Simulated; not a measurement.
# CsRe3: one candidate of a structure search

Program: an electronic-structure code. Level of theory: DFT PBE, scalar-relativistic, plane waves, PAW. These are calculated values, not measurements.

## 1. The structure to begin with

The structure is cubic, space group Pm-3m (No. 221). The conventional cell has a = 4.779 Å, b = 4.779 Å, c = 4.779 Å, α = 90.00°, β = 90.00°, γ = 90.00°. Cs (site symmetry m-3m) has 12 Re at 3.38 Å as nearest neighbours. Re (site symmetry 4/mmm) has 4 Cs at 3.38 Å and 8 Re at 3.38 Å as nearest neighbours.

Coordinates:

```cif
data_structure
_symmetry_space_group_name_H-M 'Pm-3m'
_symmetry_Int_Tables_number 221
_cell_length_a 4.7787
_cell_length_b 4.7787
_cell_length_c 4.7787
_cell_angle_alpha 90.000
_cell_angle_beta 90.000
_cell_angle_gamma 90.000
_cell_volume 109.12
loop_
_atom_site_label
_atom_site_type_symbol
_atom_site_symmetry_multiplicity
_atom_site_Wyckoff_symbol
_atom_site_fract_x
_atom_site_fract_y
_atom_site_fract_z
_atom_site_occupancy
Cs1 Cs 1 a 0.00000 0.00000 0.00000 1
Re1 Re 3 c 0.00000 0.50000 0.50000 1
```

The cell is invented: species swapped into a database cell of Mn3Rh (Pm-3m, No. 221), with Re on the Mn sites and Cs on the Rh sites. Its size is a rough estimate.

## 2. The guess as it stands, on a coarse mesh

input.yaml reads:

```yaml
crystal:
  lattice:
    - [4.77867666, 0.0, 0.0]
    - [0.0, 4.77867666, 0.0]
    - [0.0, 0.0, 4.77867666]
  atoms:
    - { symbol: Cs, position: [0.0, 0.0, 0.0] }
    - { symbol: Re, position: [0.0, 0.5, 0.5] }
    - { symbol: Re, position: [0.5, 0.0, 0.5] }
    - { symbol: Re, position: [0.5, 0.5, 0.0] }
basis:
  ecutwfc: 420
kpoints:
  mp_grid: { grid: [4, 4, 4] }
hamiltonian:
  xc: pbe
scf:
  occupations: { method: gaussian, width: 0.1 }
  lower_state_search: "off"
output:
  forces: true
  stress: true
  eigenvalues: true
```

The run is started by

```bash
$ dft run input.yaml --threads 1 --pin off --max-ram 2048MiB --backend cpu --events-out ev --progress --plain --runs-dir out
```

**Question.** How long does this run take on 1 thread of AMD EPYC 7R13 (Zen 3), shared host, and how much memory does it need?

About 1.6 s, with a peak of 0.42 GiB.
